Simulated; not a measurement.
# Cs2I: a trial structure relaxed, part 2 of 3

Aim: relax Cs2I from this start, MgGa2 type (P6_3/mmc, No. 194), and see where it ends.

DFT PBE, scalar-relativistic, plane waves, PAW. The steps go on from the part before.

### 3 Full relaxation (candidate A)

input.yaml

```yaml
crystal:
  lattice:
    - [5.841308349, 0.0, 0.0]
    - [-2.9206541745, 5.0587214216, 0.0]
    - [0.0, 0.0, 9.3907455898]
  atoms:
    - { symbol: Cs, position: [0.3333333333, 0.6666666667, 0.45] }
    - { symbol: Cs, position: [0.6666666667, 0.3333333333, 0.95] }
    - { symbol: Cs, position: [0.3333333333, 0.6666666667, 0.05] }
    - { symbol: Cs, position: [0.6666666667, 0.3333333333, 0.55] }
    - { symbol: I, position: [0.0, 0.0, 0.25] }
    - { symbol: I, position: [0.0, 0.0, 0.75] }
basis:
  ecutwfc: 420
kpoints:
  mp_grid: { grid: [6, 6, 4] }
hamiltonian:
  xc: pbe
scf:
  occupations: { method: gaussian, width: 0.1 }
output:
  forces: true
  stress: true
  eigenvalues: true
relax:
  adjacent_minimum: "off"
  f_tol: 0.01
  max_steps: 80
  cell: { stress_tol: 0.05 }
```

Run with:

```console
dft run input.yaml --threads 1 --pin off --max-ram 2560MiB --backend cpu --events-out ev --progress --plain --runs-dir out
```

The program printed:

```text
Warning: RAYON_NUM_THREADS=1 ignored (pool sized by the plan → 1); use --threads N
Engine: dft, x86_64-unknown-linux-gnu
Pseudopotentials: kind: paw
Pseudopotential: Cs, paw, valence charge 9, recommended cutoff 420 eV (normal), Cs.paw
Pseudopotential: I, paw, valence charge 17, recommended cutoff 420 eV (normal), I.paw
Functional definition: PBE
  parameter kappa = 0.804
  parameter beta = 0.06672455060314922
  exchange = pbe_x(kappa = kappa, mu = beta*pi^2/3)
  correlation = pbe_c(beta = beta)
Crystal: 6 atoms, lattice volume = 277.492 Å³
Basis set: ecut = 420 eV, 5419 PW (Γ), exchange–correlation on 80×80×128 points (8 copies of the dense FFT grid, shifted against one another)
Bands: 42, of which v1, the nominal top of the filled ones, is band 35 counted from 1 (34 counted from 0)
Symmetry: 24 space group operations
Space group: P63/mmc (ITA 194), of the structure as read, at distance tolerance 6.5e-5 Å
k-points: 21 of 144
Non-local potential: Cs, projectors of the file, l = 0: 3, l = 1: 2, l = 2: 2, l = 3: 2
Non-local potential: I, projectors of the file, l = 0: 2, l = 1: 2, l = 2: 2, l = 3: 2
PAW form: soft (Blöchl's): semilocal exchange-correlation on the pseudo side does not see the compensation charge
PAW one-centre angular grid: Cs, 194 points (default); XC on 64 Gauss nodes
PAW one-centre angular grid: I, 590 points (default); XC on 64 Gauss nodes
Initial density: superposition of atomic densities (neutral atoms: chi_scale 0, normalization atom), corrected by the library's trained network
Initial wavefunctions: pseudopotential atomic-orbital guess
Functional: x = pbe(κ = 0.804, μ = 0.2195149727645171), c = pbe(β = 0.06672455060314922)
SCF iter   1: F=—  HF=-37711.650022 eV  |F-HF|=—  |Δ(HF+E_count)|=         —  Δρ=1.99e-3  dr2=1.36e-2  ethr=1.77e-3  ⟨swp⟩=14.9  Hψ=5287  notcnv=0
preconditioner: auto → Kerker (q_TF=auto, 2.169 Å⁻¹)  [metal: Δε(μ)=0.034 eV  Ē_g=9.660 eV  σ=0.100 eV  W_gap=0.19  n_scr=42 (ndim 8)  ℏωp=13.7 eV  f_vac=0.000  D(μ)=7.35/eV (n_scr^D=42)]
SCF iter   2: F=—  HF=-37711.651831 eV  |F-HF|=—  |Δ(HF+E_count)|=   1.81e-3  Δρ=1.31e-3  dr2=6.66e-3  ethr=1.94e-5  ⟨swp⟩=2.4  Hψ=1231  notcnv=0  defer=8
SCF iter   3: F=—  HF=-37711.654440 eV  |F-HF|=—  |Δ(HF+E_count)|=   2.61e-3  Δρ=2.95e-4  dr2=5.90e-4  ethr=9.52e-6  ⟨swp⟩=2.2  Hψ=1312  notcnv=0  defer=8
SCF iter   4: F=—  HF=-37711.654652 eV  |F-HF|=—  |Δ(HF+E_count)|=   2.13e-4  Δρ=8.82e-5  dr2=7.38e-5  ethr=8.43e-7  ⟨swp⟩=2.0  Hψ=1362  notcnv=0  defer=8
SCF iter   5: F=—  HF=-37711.654720 eV  |F-HF|=—  |Δ(HF+E_count)|=   6.74e-5  Δρ=3.90e-5  dr2=1.19e-5  ethr=1.05e-7  ⟨swp⟩=3.0  Hψ=1753  notcnv=0  defer=8
SCF iter   6: F=—  HF=-37711.654719 eV  |F-HF|=—  |Δ(HF+E_count)|=   8.27e-7  Δρ=1.53e-5  dr2=1.32e-6  ethr=1.70e-8  ⟨swp⟩=2.0  Hψ=1604  notcnv=0  defer=8
SCF iter   7: F=—  HF=-37711.654719 eV  |F-HF|=—  |Δ(HF+E_count)|=   2.34e-7  Δρ=5.37e-6  dr2=1.56e-7  ethr=1.89e-9  ⟨swp⟩=2.0  Hψ=1617  notcnv=0  defer=8
SCF iter   8: F=-37711.654719 eV  HF=-37711.654719 eV  |F-HF|=5.97e-10  |Δ(HF+E_count)|=   1.11e-7  Δρ=1.48e-6  dr2=1.45e-8  ethr=1.43e-10  ⟨swp⟩=13.1  Hψ=4030  notcnv=0
SCF 1 converged in 8 iterations: F = -37711.654719 eV  dr2 = 1.45e-8
relax step   1: F+E_penalty+E_count = -37711.65471914 eV  Δ(F+E_penalty+E_count) = +0.000e0 eV  max|allowed force component| = 1.865e-1 eV/Å  Δτ_max = 0.0000 Å  P = +2.531 GPa  Ω = 277.492 Å³  (8 SCF iters, dr2 threshold 1.00e-7 eV, accepted)
Crystal: 6 atoms, lattice volume = 300.506 Å³
Basis set: ecut = 420 eV, 5893 PW (Γ), exchange–correlation on 80×80×128 points (8 copies of the dense FFT grid, shifted against one another)
Initial density: handed on by an earlier stage of this run
Initial wavefunctions: those handed on with the density
iter 1 solved again at ethr=2.14e-4 eV; its pass at ethr=3.10e-3 eV (dr2=1.50e-1 eV) is discarded
SCF iter   1: F=—  HF=-37712.060129 eV  |F-HF|=—  |Δ(HF+E_count)|=         —  Δρ=3.84e-3  dr2=1.50e-1  ethr=2.14e-4  ⟨swp⟩=1.5  Hψ=5519  notcnv=0
preconditioner: auto → Kerker (q_TF=auto, 2.140 Å⁻¹)  [metal: Δε(μ)=0.050 eV  Ē_g=9.647 eV  σ=0.100 eV  W_gap=0.28  n_scr=42 (ndim 8)  ℏωp=13.2 eV  f_vac=0.000  D(μ)=8.14/eV (n_scr^D=54)]
SCF iter   2: F=—  HF=-37712.027090 eV  |F-HF|=—  |Δ(HF+E_count)|=   3.30e-2  Δρ=2.34e-3  dr2=6.63e-2  ethr=2.14e-4  ⟨swp⟩=1.9  Hψ=948  notcnv=0
SCF iter   3: F=—  HF=-37712.003946 eV  |F-HF|=—  |Δ(HF+E_count)|=   2.31e-2  Δρ=8.11e-4  dr2=4.66e-3  ethr=9.47e-5  ⟨swp⟩=2.1  Hψ=1100  notcnv=0
SCF iter   4: F=—  HF=-37712.003501 eV  |F-HF|=—  |Δ(HF+E_count)|=   4.45e-4  Δρ=3.57e-4  dr2=9.55e-4  ethr=6.66e-6  ⟨swp⟩=2.9  Hψ=1814  notcnv=0  defer=1
SCF iter   5: F=—  HF=-37712.003392 eV  |F-HF|=—  |Δ(HF+E_count)|=   1.09e-4  Δρ=9.45e-5  dr2=5.59e-5  ethr=1.36e-6  ⟨swp⟩=2.2  Hψ=1513  notcnv=0  defer=1
SCF iter   6: F=—  HF=-37712.003484 eV  |F-HF|=—  |Δ(HF+E_count)|=   9.24e-5  Δρ=2.85e-5  dr2=6.20e-6  ethr=7.99e-8  ⟨swp⟩=2.1  Hψ=1512  notcnv=0  defer=1
SCF iter   7: F=-37712.003486 eV  HF=-37712.003486 eV  |F-HF|=1.89e-7  |Δ(HF+E_count)|=   1.89e-6  Δρ=7.26e-6  dr2=3.59e-7  ethr=8.57e-10  ⟨swp⟩=11.4  Hψ=4947  notcnv=0
SCF 2 converged in 7 iterations: F = -37712.003486 eV  dr2 = 3.59e-7
relax step   2: F+E_penalty+E_count = -37712.00348644 eV  Δ(F+E_penalty+E_count) = -3.488e-1 eV  max|allowed force component| = 3.074e-2 eV/Å  Δτ_max = 0.0352 Å  P = +1.702 GPa  Ω = 300.506 Å³  energy of the carried Pulay correction = -6.946e-4 eV  (7 SCF iters, dr2 threshold 6.00e-7 eV, accepted)
Crystal: 6 atoms, lattice volume = 337.688 Å³
Basis set: ecut = 420 eV, 6645 PW (Γ), exchange–correlation on 80×80×128 points (8 copies of the dense FFT grid, shifted against one another)
iter 1 solved again at ethr=4.50e-4 eV; its pass at ethr=3.10e-3 eV (dr2=3.15e-1 eV) is discarded
SCF iter   1: F=—  HF=-37712.445267 eV  |F-HF|=—  |Δ(HF+E_count)|=         —  Δρ=5.07e-3  dr2=3.18e-1  ethr=4.50e-4  ⟨swp⟩=1.1  Hψ=5404  notcnv=0
preconditioner: auto → Kerker (q_TF=auto, 2.099 Å⁻¹)  [metal: Δε(μ)=0.024 eV  Ē_g=9.521 eV  σ=0.100 eV  W_gap=0.14  n_scr=54 (ndim 8)  ℏωp=12.5 eV  f_vac=0.000  D(μ)=8.57/eV (n_scr^D=54)]
SCF iter   2: F=—  HF=-37712.374655 eV  |F-HF|=—  |Δ(HF+E_count)|=   7.06e-2  Δρ=3.03e-3  dr2=1.39e-1  ethr=4.50e-4  ⟨swp⟩=2.3  Hψ=1070  notcnv=0
SCF iter   3: F=—  HF=-37712.324482 eV  |F-HF|=—  |Δ(HF+E_count)|=   5.02e-2  Δρ=1.18e-3  dr2=1.33e-2  ethr=1.99e-4  ⟨swp⟩=2.8  Hψ=1218  notcnv=0  defer=1
SCF iter   4: F=—  HF=-37712.321966 eV  |F-HF|=—  |Δ(HF+E_count)|=   2.52e-3  Δρ=6.01e-4  dr2=3.59e-3  ethr=1.89e-5  ⟨swp⟩=2.4  Hψ=1785  notcnv=0  defer=1
SCF iter   5: F=—  HF=-37712.321271 eV  |F-HF|=—  |Δ(HF+E_count)|=   6.96e-4  Δρ=1.85e-4  dr2=2.60e-4  ethr=5.12e-6  ⟨swp⟩=2.0  Hψ=1352  notcnv=0  defer=1
SCF iter   6: F=—  HF=-37712.321472 eV  |F-HF|=—  |Δ(HF+E_count)|=   2.01e-4  Δρ=6.66e-5  dr2=4.44e-5  ethr=3.72e-7  ⟨swp⟩=2.1  Hψ=1618  notcnv=0  defer=2
SCF iter   7: F=—  HF=-37712.321491 eV  |F-HF|=—  |Δ(HF+E_count)|=   1.93e-5  Δρ=2.16e-5  dr2=5.12e-6  ethr=6.35e-8  ⟨swp⟩=2.0  Hψ=1618  notcnv=0  defer=2
SCF iter   8: F=—  HF=-37712.321493 eV  |F-HF|=—  |Δ(HF+E_count)|=   1.90e-6  Δρ=7.79e-6  dr2=6.91e-7  ethr=7.31e-9  ⟨swp⟩=2.0  Hψ=1619  notcnv=0  defer=2
SCF iter   9: F=-37712.321493 eV  HF=-37712.321493 eV  |F-HF|=8.30e-9  |Δ(HF+E_count)|=   7.27e-8  Δρ=2.86e-6  dr2=8.59e-8  ethr=8.57e-10  ⟨swp⟩=12.1  Hψ=4212  notcnv=0
SCF 3 converged in 9 iterations: F = -37712.321493 eV  dr2 = 8.59e-8
relax step   3: F+E_penalty+E_count = -37712.32149287 eV  Δ(F+E_penalty+E_count) = -3.180e-1 eV  max|allowed force component| = 1.152e-2 eV/Å  Δτ_max = 0.0082 Å  P = +0.974 GPa  Ω = 337.688 Å³  energy of the carried Pulay correction = -1.708e-3 eV  (9 SCF iters, dr2 threshold 6.00e-7 eV, accepted)
[... from here on, the SCF cycles and remarks between the steps are left out ...]
relax step   4: F+E_penalty+E_count = -37712.49780697 eV  Δ(F+E_penalty+E_count) = -1.763e-1 eV  max|allowed force component| = 2.213e-2 eV/Å  Δτ_max = 0.0274 Å  P = +0.360 GPa  Ω = 377.765 Å³  energy of the carried Pulay correction = -2.673e-3 eV  (9 SCF iters, dr2 threshold 6.00e-7 eV, accepted)
relax step   5: F+E_penalty+E_count = -37712.52665360 eV  Δ(F+E_penalty+E_count) = -2.885e-2 eV  max|allowed force component| = 1.813e-2 eV/Å  Δτ_max = 0.0350 Å  P = -0.088 GPa  Ω = 406.806 Å³  energy of the carried Pulay correction = -3.303e-3 eV  (9 SCF iters, dr2 threshold 4.25e-7 eV, accepted)
relax step   6: F+E_penalty+E_count = -37712.52864403 eV  Δ(F+E_penalty+E_count) = -1.990e-3 eV  max|allowed force component| = 1.281e-2 eV/Å  Δτ_max = 0.0050 Å  P = -0.010 GPa  Ω = 401.627 Å³  energy of the carried Pulay correction = -3.194e-3 eV  (8 SCF iters, dr2 threshold 2.45e-8 eV, accepted)
relax step   7: F+E_penalty+E_count = -37712.53053526 eV  Δ(F+E_penalty+E_count) = -1.891e-3 eV  max|allowed force component| = 1.861e-2 eV/Å  Δτ_max = 0.0150 Å  P = -0.001 GPa  Ω = 399.722 Å³  energy of the carried Pulay correction = -3.154e-3 eV  (8 SCF iters, dr2 threshold 1.03e-8 eV, accepted)
relax step   8: F+E_penalty+E_count = -37712.54653387 eV  Δ(F+E_penalty+E_count) = -1.600e-2 eV  max|allowed force component| = 4.589e-2 eV/Å  Δτ_max = 0.0867 Å  P = +0.036 GPa  Ω = 390.545 Å³  energy of the carried Pulay correction = -2.957e-3 eV  (9 SCF iters, dr2 threshold 2.16e-8 eV, accepted)
relax step   9: F+E_penalty+E_count = -37712.55333274 eV  Δ(F+E_penalty+E_count) = -6.799e-3 eV  max|allowed force component| = 3.572e-2 eV/Å  Δτ_max = 0.0360 Å  P = +0.007 GPa  Ω = 391.595 Å³  energy of the carried Pulay correction = -2.979e-3 eV  (7 SCF iters, dr2 threshold 1.32e-7 eV, accepted)
relax step  10: F+E_penalty+E_count = -37712.58552928 eV  Δ(F+E_penalty+E_count) = -3.220e-2 eV  max|allowed force component| = 1.982e-2 eV/Å  Δτ_max = 0.1950 Å  P = -0.058 GPa  Ω = 388.964 Å³  energy of the carried Pulay correction = -2.922e-3 eV  (8 SCF iters, dr2 threshold 7.98e-8 eV, accepted)
relax step  11: F+E_penalty+E_count = -37712.59079178 eV  Δ(F+E_penalty+E_count) = -5.262e-3 eV  max|allowed force component| = 6.418e-3 eV/Å  Δτ_max = 0.0695 Å  P = -0.005 GPa  Ω = 384.734 Å³  energy of the carried Pulay correction = -2.829e-3 eV  (8 SCF iters, dr2 threshold 2.49e-8 eV, accepted)
relax step  12: F+E_penalty+E_count = -37712.59111235 eV  Δ(F+E_penalty+E_count) = -3.206e-4 eV  max|allowed force component| = 7.333e-4 eV/Å  Δτ_max = 0.0297 Å  P = +0.000 GPa  Ω = 383.856 Å³  energy of the carried Pulay correction = -2.809e-3 eV  (10 SCF iters, accepted)
relax step  13: F+E_penalty+E_count = -37712.65100532 eV  Δ(F+E_penalty+E_count) = -5.989e-2 eV  max|allowed force component| = 7.349e-4 eV/Å  Δτ_max = 0.0000 Å  P = +0.288 GPa  Ω = 383.856 Å³  stress off target by 3.89e-1 GPa  SCF on the basis re-selected at this cell (its energy is not comparable with the rows above)  (9 SCF iters)
relax step  14: F+E_penalty+E_count = -37712.67463909 eV  Δ(F+E_penalty+E_count) = -2.363e-2 eV  max|allowed force component| = 1.181e-5 eV/Å  Δτ_max = 0.0028 Å  P = +0.117 GPa  Ω = 399.955 Å³  energy of the carried Pulay correction = -4.099e-4 eV  (8 SCF iters, dr2 threshold 3.78e-7 eV, accepted)
relax step  15: F+E_penalty+E_count = -37712.67828241 eV  Δ(F+E_penalty+E_count) = -3.643e-3 eV  max|allowed force component| = 6.001e-5 eV/Å  Δτ_max = 0.0002 Å  P = -0.032 GPa  Ω = 416.563 Å³  energy of the carried Pulay correction = -9.525e-4 eV  (9 SCF iters, dr2 threshold 4.27e-8 eV, accepted)
relax step  16: F+E_penalty+E_count = -37712.67885796 eV  Δ(F+E_penalty+E_count) = -5.756e-4 eV  max|allowed force component| = 8.189e-4 eV/Å  Δτ_max = 0.0028 Å  P = -0.002 GPa  Ω = 412.999 Å³  energy of the carried Pulay correction = -8.246e-4 eV  (10 SCF iters, accepted)
iter 1 solved again at ethr=8.06e-7 eV; its pass at ethr=3.10e-3 eV (dr2=5.64e-4 eV) is discarded
SCF iter   1: F=—  HF=-37712.628536 eV  |F-HF|=—  |Δ(HF+E_count)|=         —  Δρ=4.77e-4  dr2=5.79e-5  ethr=8.06e-7  ⟨swp⟩=5.4  Hψ=7077  notcnv=0
preconditioner: auto → Kerker (q_TF=auto, 2.030 Å⁻¹)  [metal: Δε(μ)=0.083 eV  Ē_g=3.934 eV  σ=0.100 eV  W_gap=0.43  n_scr=54 (ndim 8)  ℏωp=6.8 eV  f_vac=0.000  D(μ)=3.59/eV (n_scr^D=20)]
SCF iter   2: F=—  HF=-37712.667689 eV  |F-HF|=—  |Δ(HF+E_count)|=   3.92e-2  Δρ=2.39e-4  dr2=5.52e-6  ethr=8.27e-8  ⟨swp⟩=2.9  Hψ=1395  notcnv=0
SCF iter   3: F=—  HF=-37712.677626 eV  |F-HF|=—  |Δ(HF+E_count)|=   9.94e-3  Δρ=9.67e-5  dr2=2.95e-6  ethr=7.88e-9  ⟨swp⟩=3.1  Hψ=1537  notcnv=0
SCF iter   4: F=—  HF=-37712.679402 eV  |F-HF|=—  |Δ(HF+E_count)|=   1.78e-3  Δρ=7.94e-6  dr2=4.53e-7  ethr=4.22e-9  ⟨swp⟩=2.0  Hψ=1341  notcnv=0
SCF iter   5: F=—  HF=-37712.679408 eV  |F-HF|=—  |Δ(HF+E_count)|=   5.76e-6  Δρ=2.84e-6  dr2=1.05e-7  ethr=6.47e-10  ⟨swp⟩=2.3  Hψ=1333  notcnv=0
SCF iter   6: F=—  HF=-37712.679408 eV  |F-HF|=—  |Δ(HF+E_count)|=   1.06e-7  Δρ=7.43e-7  dr2=8.29e-9  ethr=1.51e-10  ⟨swp⟩=3.3  Hψ=1491  notcnv=0
SCF iter   7: F=—  HF=-37712.679408 eV  |F-HF|=—  |Δ(HF+E_count)|=   8.62e-9  Δρ=2.48e-7  dr2=1.24e-9  ethr=1.18e-11  ⟨swp⟩=2.1  Hψ=1633  notcnv=0
SCF iter   8: F=—  HF=-37712.679408 eV  |F-HF|=—  |Δ(HF+E_count)|=  3.42e-10  Δρ=1.52e-7  dr2=4.67e-10  ethr=1.77e-12  ⟨swp⟩=2.1  Hψ=1331  notcnv=0
SCF iter   9: F=-37712.679408 eV  HF=-37712.679408 eV  |F-HF|=7.28e-12  |Δ(HF+E_count)|=  3.64e-11  Δρ=5.24e-8  dr2=2.00e-11  ethr=1.00e-12  ⟨swp⟩=6.2  Hψ=3792  notcnv=0
SCF 17 converged in 9 iterations: F = -37712.679408 eV  dr2 = 2.00e-11
relax step  17: F+E_penalty+E_count = -37712.67940773 eV  Δ(F+E_penalty+E_count) = -5.498e-4 eV  max|allowed force component| = 8.185e-4 eV/Å  Δτ_max = 0.0000 Å  P = -0.005 GPa  Ω = 412.999 Å³  stress off target by 9.11e-3 GPa  SCF on the basis re-selected at this cell (its energy is not comparable with the rows above)  (9 SCF iters)
basis re-selected at this cell: Δ(F+E_penalty+E_count) = -5.498e-4 eV, ΔP = -0.003 GPa vs the last step (what re-selecting the basis moved, of the pressure what is left beyond the Pulay correction that the steps carried, after the strain that the cell walked since its last selection, with what the two solves' SCF thresholds leave and, on support functions, any second-order correction that the steps lacked; it is no measure of the basis error at this ecutwfc). This SCF's stress stands 9.11e-3 GPa from its target on what of the cell is left free (relax.cell.stress_tol is 5.00e-2 GPa) and its largest allowed force component is 8.19e-4 eV/Å (relax.f_tol is 1.00e-2 eV/Å): within both
SCF converged after 9 iterations
Free energy (F): -37712.679408 eV
Harris-Foulkes:  -37712.679408 eV  (|F-HF|=7.28e-12)
Internal energy: -37712.661549 eV  (E = F + TS)
E sigma→0 (E₀):  -37712.670478 eV
Entropy (-TS):   -0.017859 eV (-2.976 meV/atom)
Fermi energy:    4.965971 eV
--- Per-component energies (eV) ---
  E_band       = -1138.130823
  E_kinetic    = 941.464493
  E_local      = -6426.292780  (includes V_loc(G=0)·N_el)
  E_nonlocal   = -60.546692
  E_hartree    = 3041.124422
  E_xc         = -950.164106
  E_vxc        = -758.566279  (∫ρ·V_xc dr)
  E_paw        = -29899.546799  (= ΣΔE_a)
  E_vpaw       = -916.438301  (= ΣTr[D̂ρ^β])
  E_aug_tail   = -0.000029  (compensation charges beyond the density's cutoff)
  E_ewald      = -4358.700058
  E_smearing   = -0.017859  (= −TS)
  E_closure    = 0.000000  (closes the sum)
  Σ components = -37712.679408   (vs F -37712.679408, Δ=0.00e0)
--- Forces (eV/Å), atoms counted from 1 ---
  atom   1  Cs     0.00000000     0.00000000    -0.00081851
  atom   2  Cs    -0.00000000    -0.00000000    -0.00081851
  atom   3  Cs     0.00000000     0.00000000     0.00081851
  atom   4  Cs    -0.00000000    -0.00000000     0.00081851
  atom   5  I      0.00000000     0.00000000     0.00000000
  atom   6  I     -0.00000000     0.00000000     0.00000000
  max |Σ_I F_I| component: 4.63e-18 eV/Å
--- Stress (GPa, compression-positive) ---
       -0.002277      -0.000000       0.000000
       -0.000000      -0.002277      -0.000000
       -0.000000      -0.000000      -0.009108
  P = ⅓ Tr σ = -0.0046 GPa (-0.046 kbar)
--- Band table (eV; the first three rows and the last of 21) ---
  k-point 0: bands = ["-40.9272", "-40.9272", "-40.9272", "-40.9272", "-40.9015", "-40.9015", "-40.9015", "-40.9015", "-40.8923", "-40.8922", "-19.7050", "-19.6910", "-19.5977", "-19.5849", "-8.4219", "-8.3627", "-6.7764", "-6.7764", "-6.7414", "-6.7414", "-6.6049", "-6.4354", "-6.3400", "-6.2367", "-6.2367", "-6.2105", "-6.2105", "-6.1978", "0.9940", "1.3074", "1.3074", "1.4537", "1.4537", "2.0595", "3.5228", "5.3170", "5.3170", "5.6865", "5.7366", "5.9190", "6.1106", "6.5477"]
  k-point 1: bands = ["-40.9272", "-40.9272", "-40.9272", "-40.9272", "-40.9015", "-40.9015", "-40.9015", "-40.9015", "-40.8923", "-40.8923", "-19.7029", "-19.6930", "-19.5958", "-19.5868", "-8.4132", "-8.3713", "-6.7714", "-6.7714", "-6.7466", "-6.7466", "-6.5682", "-6.4019", "-6.3809", "-6.2339", "-6.2329", "-6.2329", "-6.2144", "-6.2144", "1.1159", "1.3277", "1.3277", "1.4311", "1.4311", "1.8491", "3.7625", "5.0976", "5.4521", "5.4521", "5.8638", "6.2715", "6.3428", "6.3428"]
  k-point 2: bands = ["-40.9272", "-40.9272", "-40.9272", "-40.9272", "-40.9015", "-40.9015", "-40.9015", "-40.9015", "-40.8923", "-40.8923", "-19.6980", "-19.6980", "-19.5913", "-19.5913", "-8.3923", "-8.3923", "-6.7590", "-6.7590", "-6.7590", "-6.7590", "-6.4766", "-6.4766", "-6.3192", "-6.3192", "-6.2237", "-6.2237", "-6.2237", "-6.2237", "1.3783", "1.3783", "1.3783", "1.3783", "1.4442", "1.4442", "4.3493", "4.3493", "5.8319", "5.8319", "5.8319", "5.8319", "6.1988", "6.1988"]
  k-point 20: bands = ["-40.9272", "-40.9272", "-40.9272", "-40.9272", "-40.9015", "-40.9015", "-40.9015", "-40.9015", "-40.8923", "-40.8923", "-19.6452", "-19.6452", "-19.6450", "-19.6450", "-8.3940", "-8.3940", "-6.8196", "-6.8196", "-6.4995", "-6.4995", "-6.4990", "-6.4990", "-6.4038", "-6.4038", "-6.4011", "-6.4011", "-6.1389", "-6.1389", "1.3094", "1.3094", "1.3094", "1.3094", "1.5068", "1.5068", "5.5160", "5.5160", "5.5177", "5.5177", "5.6469", "5.6469", "6.0615", "6.0615"]
--- Relaxed structure (15 steps of the walk, 15 accepted, 2 SCFs on fresh bases) ---
  F+E_penalty+E_count = -37712.67940773 eV   max|allowed force component| = 8.185e-4 eV/Å   (the final SCF, on the basis selected at the relaxed cell)
  cell:  # Å, volume = 412.9993 Å³
    - [7.101789190918395, -3.2339619034792335e-34, 0.0]
    - [-3.5508945954591975, 6.150329851657065, 0.0]
    - [0.0, 0.0, 9.455469986794247]
  atoms:
    - { symbol: Cs, position: [0.3333333333333334, 0.6666666666666669, 0.5002737807461043] }
    - { symbol: Cs, position: [0.6666666666666667, 0.3333333333333334, 1.0002737807461046] }
    - { symbol: Cs, position: [0.3333333333333334, 0.6666666666666669, -0.00027378074610419535] }
    - { symbol: Cs, position: [0.6666666666666667, 0.3333333333333334, 0.49972621925389576] }
    - { symbol: I, position: [1.5541411654545192e-34, 2.3847549951946595e-34, 0.25] }
    - { symbol: I, position: [-2.7404307922693497e-34, -3.0721566567807033e-34, 0.7500000000000001] }
```

Wall time 3.8 min (1 thread of Intel Xeon 6975P-C (Granite Rapids), shared host); peak memory 0.76 GiB.

Relaxation path:

```
step  energy from step 1 (eV/cell)  largest force component (eV/Å)  pressure (GPa)  volume (Å³)
   1                        0.0000                          0.1865            2.53       277.49
   2                       -0.3488                          0.0307            1.70       300.51
   3                       -0.6668                          0.0115            0.97       337.69
   4                       -0.8431                          0.0221            0.36       377.77
   5                       -0.8719                          0.0181           -0.09       406.81
   6                       -0.8739                          0.0128           -0.01       401.63
   7                       -0.8758                          0.0186            0.00       399.72
   8                       -0.8918                          0.0459            0.04       390.54
   9                       -0.8986                          0.0357            0.01       391.59
  10                       -0.9308                          0.0198           -0.06       388.96
  11                       -0.9361                          0.0064           -0.01       384.73
  12                       -0.9364                          0.0007            0.00       383.86
  13                       -0.9963                          0.0007            0.29       383.86
  14                       -1.0199                          0.0000            0.12       399.96
  15                       -1.0236                          0.0001           -0.03       416.56
  16                       -1.0241                          0.0008            0.00       413.00
  17                       -1.0247                          0.0008            0.00       413.00
```

Step 1 is the start. Steps 13, 17 each repeat the geometry before them on a plane-wave basis chosen anew, so the energy can jump there without any move.

|  | before | after | change |
| --- | --- | --- | --- |
| a (Å) | 5.841 | 7.102 | +21.6 % |
| b (Å) | 5.841 | 7.102 | +21.6 % |
| c (Å) | 9.391 | 9.455 | +0.7 % |
| volume (Å³/atom) | 46.25 | 68.83 | +48.8 % |
| shortest distance (Å) | 3.501 | 4.100 | +17.1 % |
| space group (0.01 Å) | P6_3/mmc | P6/mmm | changed |

Forces and stress were held to the start's 24 operations: a distortion of lower symmetry was not tested.

(Continued in part 3 of 3.)
